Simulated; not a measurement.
# TaO2: magnetic order and moments, part 2 of 3

Aim, for TaO2: relax the cell, then find which magnetic order is lowest.

DFT PBEsol, scalar-relativistic, plane waves, PAW. Earlier steps stand in the parts before.

## (4) The relaxation

Contents of input.yaml:

```yaml
crystal:
  lattice:
    - [3.0267388015, 0.0, 0.0]
    - [-1.5133694007, 2.6212326927, 0.0]
    - [0.0, 0.0, 5.0227244075]
  atoms:
    - { symbol: Ta, position: [0.0, 0.0, 0.0], spin: 0.19 }
    - { symbol: O, position: [0.3333333333, 0.6666666667, 0.2190359998] }
    - { symbol: O, position: [0.6666666667, 0.3333333333, 0.7809640002] }
basis:
  ecutwfc: 420
kpoints:
  mp_grid: { grid: [18, 18, 8] }
hamiltonian:
  xc: pbesol
scf:
  occupations: { method: gaussian, width: 0.1 }
output:
  forces: true
  stress: true
  eigenvalues: true
  populations: true
magnetization:
  spin_polarized: true
relax:
  adjacent_minimum: "off"
  f_tol: 0.01
  max_steps: 80
  cell: { stress_tol: 0.05 }
```

On the command line:

```
dft run input.yaml --threads 1 --pin off --max-ram 2560MiB --backend cpu --events-out ev --progress --plain --runs-dir out
```

Output:

```text
Warning: RAYON_NUM_THREADS=1 ignored (pool sized by the plan → 1); use --threads N
Engine: dft, x86_64-unknown-linux-gnu
Pseudopotentials: kind: paw
Pseudopotential: Ta, paw, valence charge 13, recommended cutoff 420 eV (normal), Ta.paw
Pseudopotential: O, paw, valence charge 6, recommended cutoff 420 eV (normal), O.paw
Functional definition: PBEsol
  exchange = pbesol_x
  correlation = pbesol_c
Crystal: 3 atoms, lattice volume = 39.849 Å³
Basis set: ecut = 420 eV, 761 PW (Γ), exchange–correlation on 48×48×72 points (8 copies of the dense FFT grid, shifted against one another)
Bands: 17, of which v1, the nominal top of the filled ones, is band 13 counted from 1 (12 counted from 0)
Symmetry: 12 space group operations
Space group: P-3m1 (ITA 164), of the structure as read, at distance tolerance 3.4e-5 Å
Magnetic group: BNS 164.85 (UNI 1315), of the structure as read, at distance tolerance 3.4e-5 Å
k-points: 266 of 2592
Non-local potential: Ta, projectors of the file, l = 0: 3, l = 1: 2, l = 2: 2, l = 3: 1
Non-local potential: O, projectors of the file, l = 0: 2, l = 1: 2, l = 2: 1
PAW form: soft (Blöchl's): semilocal exchange-correlation on the pseudo side does not see the compensation charge
PAW frozen core: Ta, regenerated for the run's functional, and the local potential with it (the file was generated under x = pbe(κ = 0.804, μ = 0.2195149727645171), c = pbe(β = 0.06672455060314922))
PAW frozen core: O, regenerated for the run's functional, and the local potential with it (the file was generated under x = pbe(κ = 0.804, μ = 0.2195149727645171), c = pbe(β = 0.06672455060314922))
PAW one-centre angular grid: Ta, 590 points (default); XC on 64 Gauss nodes
PAW one-centre angular grid: O, 110 points (default); XC on 64 Gauss nodes
Initial density: superposition of atomic densities (chi_scale 0.1, normalization cell, long waves kept (reshape's long-wave potential 0.09 eV rms))
Starting moments: Σ|m| = 0.19 μB on 1 of 3 sites
Initial wavefunctions: pseudopotential atomic-orbital guess
Functional: x = pbesol(κ = 0.804, μ = 0.12345679012345678), c = pbesol(β = 0.046)
SCF iter   1: F=—  HF=-10930.656143 eV  |F-HF|=—  |Δ(HF+E_count)|=         —  Δρ=2.87e-2 (↑2.79e-2 ↓2.87e-2)  dr2=1.72e0  dr2_m=1.07e-3  M=0.157 μB ∫|m|=0.158 μB  β_m=0.30  ethr=3.10e-3  ⟨swp⟩=5.8  Hψ=49924  notcnv=0
Mixer restart at iter 1: flushing history
preconditioner: auto → Kerker (q_TF=auto, 2.524 Å⁻¹)  [metal: Δε(μ)=0.000 eV  Ē_g=12.133 eV  σ=0.100 eV  W_gap=0.00  n_scr=10 (ndim 8)  ℏωp=24.3 eV  f_vac=0.077  D(μ)=2.60/eV (n_scr^D=22)]
spin=Collinear: Kerker preconditioning applied to the charge; magnetization (m = ρ↑ − ρ↓) channel mixes plain (no charge-response kernel on spin).
SCF iter   2: F=—  HF=-10930.535642 eV  |F-HF|=—  |Δ(HF+E_count)|=   1.21e-1  Δρ=2.10e-2 (↑2.03e-2 ↓2.10e-2)  dr2=1.15e0  dr2_m=5.65e-4  M=0.157 μB ∫|m|=0.157 μB  β_m=0.65  ethr=3.10e-3  ⟨swp⟩=1.7  Hψ=13726  notcnv=0  defer=53
SCF iter   3: F=—  HF=-10930.193474 eV  |F-HF|=—  |Δ(HF+E_count)|=   3.42e-1  Δρ=5.09e-3 (↑4.92e-3 ↓5.09e-3)  dr2=1.51e-1  dr2_m=3.64e-5  M=0.146 μB ∫|m|=0.147 μB  β_m=0.71  ethr=3.10e-3  ⟨swp⟩=2.1  Hψ=14781  notcnv=0  defer=61
SCF iter   4: F=—  HF=-10930.167727 eV  |F-HF|=—  |Δ(HF+E_count)|=         —  Δρ=3.98e-3 (↑3.81e-3 ↓3.98e-3)  dr2=3.56e-2  dr2_m=2.85e-4  M=0.112 μB ∫|m|=0.113 μB  β_m=0.71  ethr=6.04e-4  ⟨swp⟩=2.4  Hψ=15754  notcnv=0  defer=61
Mixer restart at iter 4: flushing history
SCF iter   5: F=—  HF=-10930.174341 eV  |F-HF|=—  |Δ(HF+E_count)|=   6.61e-3  Δρ=2.29e-3 (↑2.06e-3 ↓2.29e-3)  dr2=1.75e-2  dr2_m=2.05e-4  M=0.091 μB ∫|m|=0.091 μB  β_m=0.86  ethr=1.42e-4  ⟨swp⟩=1.7  Hψ=12067  notcnv=0  defer=60
SCF iter   6: F=—  HF=-10930.178970 eV  |F-HF|=—  |Δ(HF+E_count)|=   4.63e-3  Δρ=1.59e-3 (↑1.41e-3 ↓1.59e-3)  dr2=5.74e-3  dr2_m=8.26e-5  M=0.055 μB ∫|m|=0.056 μB  β_m=0.83  ethr=6.98e-5  ⟨swp⟩=2.0  Hψ=12026  notcnv=0  defer=60
SCF iter   7: F=—  HF=-10930.180023 eV  |F-HF|=—  |Δ(HF+E_count)|=   1.05e-3  Δρ=6.09e-4 (↑5.50e-4 ↓6.09e-4)  dr2=8.44e-4  dr2_m=1.80e-5  M=0.028 μB ∫|m|=0.028 μB  β_m=0.91  ethr=2.30e-5  ⟨swp⟩=2.0  Hψ=12937  notcnv=0  defer=59
SCF iter   8: F=—  HF=-10930.180027 eV  |F-HF|=—  |Δ(HF+E_count)|=   3.53e-6  Δρ=1.35e-4 (↑1.22e-4 ↓1.35e-4)  dr2=7.75e-6  dr2_m=2.74e-6  M=0.010 μB ∫|m|=0.010 μB  β_m=0.96  ethr=3.37e-6  ⟨swp⟩=2.4  Hψ=14242  notcnv=0  defer=58
SCF iter   9: F=—  HF=-10930.180046 eV  |F-HF|=—  |Δ(HF+E_count)|=   1.94e-5  Δρ=7.68e-5 (↑7.68e-5 ↓6.54e-5)  dr2=7.63e-7  dr2_m=1.72e-6  M=0.007 μB ∫|m|=0.007 μB  β_m=0.98  ethr=3.10e-8  ⟨swp⟩=2.2  Hψ=15164  notcnv=0  defer=58
SCF iter  10: F=—  HF=-10930.180049 eV  |F-HF|=—  |Δ(HF+E_count)|=   2.91e-6  Δρ=3.35e-5 (↑3.35e-5 ↓3.29e-5)  dr2=1.74e-7  dr2_m=3.74e-7  M=0.003 μB ∫|m|=0.003 μB  β_m=0.99  ethr=3.05e-9  ⟨swp⟩=2.5  Hψ=16905  notcnv=0  defer=58
SCF iter  11: F=—  HF=-10930.180049 eV  |F-HF|=—  |Δ(HF+E_count)|=   2.98e-7  Δρ=7.97e-6 (↑5.54e-6 ↓7.97e-6)  dr2=4.27e-8  dr2_m=7.71e-9  M=0.000 μB ∫|m|=0.000 μB  β_m=0.99  ethr=6.98e-10  ⟨swp⟩=2.8  Hψ=17432  notcnv=0  defer=58
SCF iter  12: F=—  HF=-10930.180050 eV  |F-HF|=—  |Δ(HF+E_count)|=   5.32e-8  Δρ=1.26e-6 (↑1.22e-6 ↓1.26e-6)  dr2=1.30e-9  dr2_m=2.27e-10  M=0.000 μB ∫|m|=0.000 μB  β_m=1.00  ethr=1.71e-10  ⟨swp⟩=2.4  Hψ=16012  notcnv=0  defer=58
SCF iter  13: F=-10930.180050 eV  HF=-10930.180050 eV  |F-HF|=2.11e-10  |Δ(HF+E_count)|=   3.41e-9  Δρ=3.95e-7 (↑3.95e-7 ↓3.78e-7)  dr2=2.64e-10  dr2_m=1.03e-12  M=0.000 μB ∫|m|=0.000 μB  ethr=5.21e-12  ⟨swp⟩=2.0  Hψ=29787  notcnv=0
WARN: the starting moments were not kept: the SCF closed with an absolute magnetisation of 8.7e-6 μB, where they sum to 0.19 μB in size (1 site). That is at most 0.1 of that sum. Measured as dr2_m measures the in/out step, that magnetisation stands 1.4e-11 eV from none, at or under the dr2_threshold of 1.0e-7 eV: it is no larger than a step whose dr2_m would equal this threshold. The system may hold no moment; this SCF shows only that its start led to no more than that. To try another start: raise the starting moments (crystal.atoms[].spin, magnetization.per_species, magnetization.initial_magnetization, or on a non-collinear deck that types none of these the spinor_matrix: blocks that start its atoms; where the total moment is fixed, keep their sum and leave initial_magnetization as it is; typed ones take the place of any that the run laid by itself, positive ones on a crystal's lanthanoids without a Hubbard term where scf.initial_density.shell_occupations: [] is typed) or, if the notice of its spin-set hold's release reads "site moments contracting" or "site moments show no strong build", lengthen the hold (scf.mixing.spin_hold: { on: { confirm: 4 } }). Each may lead to a state that holds a moment. A second SCF, from the converged charge density, with the starting moments and any scf.initial_density.shell_occupations laid on it anew, would have followed, and was not run: the deck does not ask for one (magnetization.retry_lost_moments is false, the default). To let it run, set magnetization.retry_lost_moments: true and run the deck again, where that key's refused combinations let it; where memory then withholds it, that run's warning says so.
SCF 1 converged in 13 iterations: F = -10930.180050 eV  dr2 = 2.64e-10
relax step   1: F+E_penalty+E_count = -10930.18004955 eV  Δ(F+E_penalty+E_count) = +0.000e0 eV  max|allowed force component| = 1.614e-1 eV/Å  Δτ_max = 0.0000 Å  P = -0.089 GPa  Ω = 39.849 Å³  (13 SCF iters, dr2 threshold 1.00e-7 eV, accepted)
[... from here on, the SCF cycles and remarks between the steps are left out ...]
relax step   2: F+E_penalty+E_count = -10930.18540668 eV  Δ(F+E_penalty+E_count) = -5.357e-3 eV  max|allowed force component| = 6.324e-2 eV/Å  Δτ_max = 0.0181 Å  P = +0.577 GPa  Ω = 39.422 Å³  energy of the carried Pulay correction = +1.773e-3 eV  (8 SCF iters, dr2 threshold 3.00e-7 eV, accepted)
relax step   3: F+E_penalty+E_count = -10930.18517264 eV  Δ(F+E_penalty+E_count) = +2.340e-4 eV  max|allowed force component| = 5.911e-3 eV/Å  Δτ_max = 0.0129 Å  P = -0.016 GPa  Ω = 39.862 Å³  energy of the carried Pulay correction = -5.398e-5 eV  (8 SCF iters, dr2 threshold 3.00e-7 eV, accepted)
relax step   4: F+E_penalty+E_count = -10930.18482829 eV  Δ(F+E_penalty+E_count) = +3.443e-4 eV  max|allowed force component| = 4.331e-2 eV/Å  Δτ_max = 0.0050 Å  P = +0.502 GPa  Ω = 39.944 Å³  energy of the carried Pulay correction = -3.926e-4 eV  (8 SCF iters, dr2 threshold 3.72e-8 eV, rejected (line search))
relax step   5: F+E_penalty+E_count = -10930.18500682 eV  Δ(F+E_penalty+E_count) = +1.658e-4 eV  max|allowed force component| = 1.945e-3 eV/Å  Δτ_max = 0.0018 Å  P = +0.032 GPa  Ω = 39.920 Å³  energy of the carried Pulay correction = -2.900e-4 eV  (9 SCF iters, accepted)
relax step   6: F+E_penalty+E_count = -10930.18444320 eV  Δ(F+E_penalty+E_count) = +5.636e-4 eV  max|allowed force component| = 3.744e-4 eV/Å  Δτ_max = 0.0043 Å  P = +0.007 GPa  Ω = 40.076 Å³  energy of the carried Pulay correction = -9.323e-4 eV  (8 SCF iters, dr2 threshold 3.21e-8 eV, accepted)
relax step   7: F+E_penalty+E_count = -10930.18584091 eV  Δ(F+E_penalty+E_count) = -1.398e-3 eV  max|allowed force component| = 8.249e-4 eV/Å  Δτ_max = 0.0000 Å  P = +0.062 GPa  Ω = 40.076 Å³  stress off target by 2.27e-1 GPa  SCF on the basis re-selected at this cell (its energy is not comparable with the rows above)  (6 SCF iters)
relax step   8: F+E_penalty+E_count = -10930.18475126 eV  Δ(F+E_penalty+E_count) = +1.090e-3 eV  max|allowed force component| = 2.181e-3 eV/Å  Δτ_max = 0.0094 Å  P = +0.074 GPa  Ω = 40.416 Å³  energy of the carried Pulay correction = -1.436e-3 eV  (8 SCF iters, dr2 threshold 1.29e-7 eV, accepted)
relax step   9: F+E_penalty+E_count = -10930.18402656 eV  Δ(F+E_penalty+E_count) = +7.247e-4 eV  max|allowed force component| = 2.211e-3 eV/Å  Δτ_max = 0.0046 Å  P = +0.022 GPa  Ω = 40.591 Å³  energy of the carried Pulay correction = -2.202e-3 eV  (8 SCF iters, dr2 threshold 2.26e-8 eV, accepted)
relax step  10: F+E_penalty+E_count = -10930.18646689 eV  Δ(F+E_penalty+E_count) = -2.440e-3 eV  max|allowed force component| = 2.056e-3 eV/Å  Δτ_max = 0.0000 Å  P = +0.061 GPa  Ω = 40.591 Å³  stress off target by 1.48e-1 GPa  SCF on the basis re-selected at this cell (its energy is not comparable with the rows above)  (8 SCF iters)
relax step  11: F+E_penalty+E_count = -10930.18541118 eV  Δ(F+E_penalty+E_count) = +1.056e-3 eV  max|allowed force component| = 1.438e-3 eV/Å  Δτ_max = 0.0074 Å  P = +0.025 GPa  Ω = 40.878 Å³  energy of the carried Pulay correction = -1.200e-3 eV  (8 SCF iters, dr2 threshold 5.51e-8 eV, accepted)
relax step  12: F+E_penalty+E_count = -10930.18503906 eV  Δ(F+E_penalty+E_count) = +3.721e-4 eV  max|allowed force component| = 1.448e-3 eV/Å  Δτ_max = 0.0023 Å  P = -0.002 GPa  Ω = 40.966 Å³  energy of the carried Pulay correction = -1.579e-3 eV  (8 SCF iters, accepted)
relax step  13: F+E_penalty+E_count = -10930.18671648 eV  Δ(F+E_penalty+E_count) = -1.677e-3 eV  max|allowed force component| = 1.253e-3 eV/Å  Δτ_max = 0.0000 Å  P = +0.016 GPa  Ω = 40.966 Å³  stress off target by 8.85e-2 GPa  SCF on the basis re-selected at this cell (its energy is not comparable with the rows above)  (6 SCF iters)
relax step  14: F+E_penalty+E_count = -10930.18607057 eV  Δ(F+E_penalty+E_count) = +6.459e-4 eV  max|allowed force component| = 7.763e-4 eV/Å  Δτ_max = 0.0044 Å  P = -0.001 GPa  Ω = 41.137 Å³  energy of the carried Pulay correction = -7.019e-4 eV  (8 SCF iters, dr2 threshold 1.96e-8 eV, accepted)
relax step  15: F+E_penalty+E_count = -10930.18577623 eV  Δ(F+E_penalty+E_count) = +2.943e-4 eV  max|allowed force component| = 4.115e-4 eV/Å  Δτ_max = 0.0019 Å  P = +0.003 GPa  Ω = 41.208 Å³  energy of the carried Pulay correction = -1.001e-3 eV  (8 SCF iters, accepted)
relax step  16: F+E_penalty+E_count = -10930.18682874 eV  Δ(F+E_penalty+E_count) = -1.053e-3 eV  max|allowed force component| = 3.806e-4 eV/Å  Δτ_max = 0.0000 Å  P = +0.014 GPa  Ω = 41.208 Å³  stress off target by 5.19e-2 GPa  SCF on the basis re-selected at this cell (its energy is not comparable with the rows above)  (6 SCF iters)
relax step  17: F+E_penalty+E_count = -10930.18623145 eV  Δ(F+E_penalty+E_count) = +5.973e-4 eV  max|allowed force component| = 2.034e-4 eV/Å  Δτ_max = 0.0039 Å  P = +0.003 GPa  Ω = 41.360 Å³  energy of the carried Pulay correction = -6.227e-4 eV  (8 SCF iters, dr2 threshold 6.74e-9 eV, accepted)
relax step  18: F+E_penalty+E_count = -10930.18686728 eV  Δ(F+E_penalty+E_count) = -6.358e-4 eV  max|allowed force component| = 1.652e-4 eV/Å  Δτ_max = 0.0000 Å  P = +0.009 GPa  Ω = 41.360 Å³  stress off target by 3.55e-2 GPa  SCF on the basis re-selected at this cell (its energy is not comparable with the rows above)  (7 SCF iters)
basis re-selected at this cell: Δ(F+E_penalty+E_count) = -6.358e-4 eV, ΔP = +0.007 GPa vs the last step (what re-selecting the basis moved, of the pressure what is left beyond the Pulay correction that the steps carried, after the strain that the cell walked since its last selection, with what the two solves' SCF thresholds leave and, on support functions, any second-order correction that the steps lacked; it is no measure of the basis error at this ecutwfc). This SCF's stress stands 3.55e-2 GPa from its target on what of the cell is left free (relax.cell.stress_tol is 5.00e-2 GPa) and its largest allowed force component is 1.65e-4 eV/Å (relax.f_tol is 1.00e-2 eV/Å): within both
SCF converged after 7 iterations
Magnetization: -0.0000 μB (12.5000 up, 12.5000 down)
Absolute magnetization: 0.0000 μB (∫|ρ↑−ρ↓|, with the PAW one-centre terms)
Spin contamination: 0.0000 ħ² per cell (⟨S²⟩ above its minimum at these occupations)
Per-site moments (μB) at R_I (Å): [(-3.919123393909532e-7, 0.8523069344141792), (-7.029695329867033e-8, 0.8523069344141792), (-7.02969532913598e-8, 0.8523069344141795)]
Free energy (F): -10930.186867 eV
Harris-Foulkes:  -10930.186867 eV  (|F-HF|=1.46e-11)
Internal energy: -10930.176039 eV  (E = F + TS)
E sigma→0 (E₀):  -10930.181453 eV
Entropy (-TS):   -0.010829 eV (-3.610 meV/atom)
Fermi energy:    10.684826 eV
--- Per-component energies (eV) ---
  E_band       = -244.448686
  E_kinetic    = 715.190273
  E_local      = -2110.759715  (includes V_loc(G=0)·N_el)
  E_nonlocal   = 113.416662
  E_hartree    = 807.018922
  E_xc         = -362.142739
  E_vxc        = -389.985117  (∫ρ·V_xc dr)
  E_paw        = -8577.080810  (= ΣΔE_a)
  E_vpaw       = -186.353751  (= ΣTr[D̂ρ^β])
  E_aug_tail   = 0.005099  (compensation charges beyond the density's cutoff)
  E_ewald      = -1516.107954
  E_core_change = 0.284222  (= ΣΔE_core)
  E_smearing   = -0.010829  (= −TS)
  E_closure    = 0.000000  (closes the sum)
  Σ components = -10930.186867   (vs F -10930.186867, Δ=0.00e0)
--- Forces (eV/Å), atoms counted from 1 ---
  atom   1  Ta     0.00000000    -0.00000000     0.00000000
  atom   2  O     -0.00000000     0.00000000     0.00016517
  atom   3  O      0.00000000    -0.00000000    -0.00016517
  max |Σ_I F_I| component: 9.25e-18 eV/Å
--- Stress (GPa, compression-positive) ---
       -0.003956       0.000000      -0.000000
        0.000000      -0.003956      -0.000000
       -0.000000      -0.000000       0.035522
  P = ⅓ Tr σ = 0.0092 GPa (0.092 kbar)
--- Band table (eV; the first three rows and the last of 532) ---
  k-point 0 ↑: bands = ["-59.1011", "-25.7101", "-25.3555", "-25.3555", "-10.5535", "-8.6156", "2.4239", "3.3188", "3.3188", "6.4630", "6.6330", "6.6330", "10.8660", "10.8660", "12.3546", "13.1787", "16.0298"]
  k-point 1 ↑: bands = ["-59.1011", "-25.7102", "-25.3555", "-25.3555", "-10.5463", "-8.6264", "2.4776", "3.3197", "3.3197", "6.3497", "6.6298", "6.6298", "10.8643", "10.8643", "12.3708", "13.3271", "16.0379"]
  k-point 2 ↑: bands = ["-59.1011", "-25.7105", "-25.3555", "-25.3555", "-10.5284", "-8.6527", "2.6163", "3.3225", "3.3225", "6.0746", "6.6224", "6.6224", "10.8603", "10.8603", "12.3937", "13.7341", "16.0572"]
  k-point 265 ↓: bands = ["-59.0323", "-26.0257", "-26.0257", "-25.4550", "-9.1440", "-9.1440", "3.4245", "3.4245", "3.8451", "5.2287", "5.2287", "5.7962", "11.7693", "12.1943", "12.1943", "16.7835", "16.7835"]
--- Relaxed structure (13 steps of the walk, 12 accepted, 5 SCFs on fresh bases) ---
  F+E_penalty+E_count = -10930.18686728 eV   max|allowed force component| = 1.652e-4 eV/Å   (the final SCF, on the basis selected at the relaxed cell)
  cell:  # Å, volume = 41.3604 Å³
    - [3.0081828755035542, -2.8690662517264078e-11, -3.7546098989759364e-33]
    - [-1.5040914377269303, 2.6051627894297447, 3.847964072969011e-33]
    - [-6.230590750295742e-33, 3.776115606239843e-33, 5.2777082279487635]
  atoms:
    - { symbol: Ta, position: [-2.5761595076770568e-34, -3.6290645832155725e-35, -1.1512500223892398e-19] }
    - { symbol: O, position: [0.3333333333333332, 0.6666666666666665, 0.21207698333649558] }
    - { symbol: O, position: [0.6666666666666666, 0.33333333333333326, 0.7879230166635043] }
--- Löwdin populations: 3 sites ---
  site symbol       q [e]    m [muB]
     0     Ta     11.6471    -0.0000
     1      O      6.6044    -0.0000
     2      O      6.6044    -0.0000
  spilling = 0.005761 (of n_electrons = 25.000000)
```

It took 16 min on 1 thread of Intel Xeon at 2.50GHz (Skylake/Cascade Lake), shared host; peak memory 0.68 GiB.

The steps of the relaxation:

```
step  E - E(step 1) (eV/cell)  largest force component (eV/Å)  pressure (GPa)  volume (Å³)
   1                   0.0000                          0.1614           -0.09        39.85
   2                  -0.0054                          0.0632            0.58        39.42
   3                  -0.0051                          0.0059           -0.02        39.86
   4                  -0.0048                          0.0433            0.50        39.94
   5                  -0.0050                          0.0019            0.03        39.92
   6                  -0.0044                          0.0004            0.01        40.08
   7                  -0.0058                          0.0008            0.06        40.08
   8                  -0.0047                          0.0022            0.07        40.42
   9                  -0.0040                          0.0022            0.02        40.59
  10                  -0.0064                          0.0021            0.06        40.59
  11                  -0.0054                          0.0014            0.03        40.88
  12                  -0.0050                          0.0014            0.00        40.97
  13                  -0.0067                          0.0013            0.02        40.97
  14                  -0.0060                          0.0008            0.00        41.14
  15                  -0.0057                          0.0004            0.00        41.21
  16                  -0.0068                          0.0004            0.01        41.21
  17                  -0.0062                          0.0002            0.00        41.36
  18                  -0.0068                          0.0002            0.01        41.36
```

Step 1 is the start. Steps 7, 10, 13, 16, 18 each repeat the geometry before them on a plane-wave basis chosen anew, so the energy can jump there without any move. Step 4 was tried and not accepted. The walk judges its steps with a correction for the finite basis (Pulay term) that this column leaves out, so accepted steps can climb here and lower ones be refused.

|  | before | after | change |
| --- | --- | --- | --- |
| a (Å) | 3.027 | 3.008 | -0.6 % |
| b (Å) | 3.027 | 3.008 | -0.6 % |
| c (Å) | 5.023 | 5.278 | +5.1 % |
| volume (Å³/atom) | 13.28 | 13.79 | +3.8 % |
| shortest distance (Å) | 2.065 | 2.066 | +0.1 % |
| space group (0.01 Å) | P-3m1 | P-3m1 | same |

Forces and stress were held to the start's 12 operations: a distortion of lower symmetry was not tested.

Site by site:

```tsv
atom	Löwdin electrons
Ta1	11.65
O2	6.60
O3	6.60
```

## (5) Start: no spin polarisation

Contents of input.yaml:

```yaml
crystal:
  lattice:
    - [3.0081828755, 0.0, 0.0]
    - [-1.5040914377, 2.6051627894, 0.0]
    - [0.0, 0.0, 5.2777082279]
  atoms:
    - { symbol: Ta, position: [0.0, 0.0, 0.0] }
    - { symbol: O, position: [0.3333333333, 0.6666666667, 0.2120769833] }
    - { symbol: O, position: [0.6666666667, 0.3333333333, 0.7879230167] }
basis:
  ecutwfc: 420
kpoints:
  mp_grid: { grid: [18, 18, 8] }
hamiltonian:
  xc: pbesol
scf:
  occupations: { method: gaussian, width: 0.1 }
  lower_state_search: "off"
output:
  forces: true
  stress: true
  eigenvalues: true
```

On the command line:

```
dft run input.yaml --threads 1 --pin off --max-ram 2560MiB --backend cpu --events-out ev --progress --plain --runs-dir out
```

Output, cut to the lines that bear on the results:

```text
Warning: RAYON_NUM_THREADS=1 ignored (pool sized by the plan → 1); use --threads N
[...]
Pseudopotentials: kind: paw
Pseudopotential: Ta, paw, valence charge 13, recommended cutoff 420 eV (normal), Ta.paw
Pseudopotential: O, paw, valence charge 6, recommended cutoff 420 eV (normal), O.paw
Functional definition: PBEsol
[...]
Crystal: 3 atoms, lattice volume = 41.360 Å³
[...]
  atom   3  O      0.00000000     0.00000000    -0.00016423
[...]
--- Stress (GPa, compression-positive) ---
       -0.004037      -0.000000      -0.000000
        0.000000      -0.004037      -0.000000
       -0.000000       0.000000       0.035551
  P = ⅓ Tr σ = 0.0092 GPa (0.092 kbar)
--- Band table (eV; the first three rows and the last of 266) ---
  k-point 0: bands = ["-59.1011", "-25.7102", "-25.3556", "-25.3556", "-10.5536", "-8.6156", "2.4239", "3.3188", "3.3188", "6.4630", "6.6329", "6.6329", "10.8660", "10.8660", "12.3546", "13.1787", "16.0298"]
[...]
```

It took 19 s on 1 thread of Intel Xeon at 2.50GHz (Skylake/Cascade Lake), shared host; peak memory 0.45 GiB.

This run gives -3643.3938 eV/atom at zero smearing, pressure 0.01 GPa and no gap on the mesh.

(Continued in part 3 of 3.)
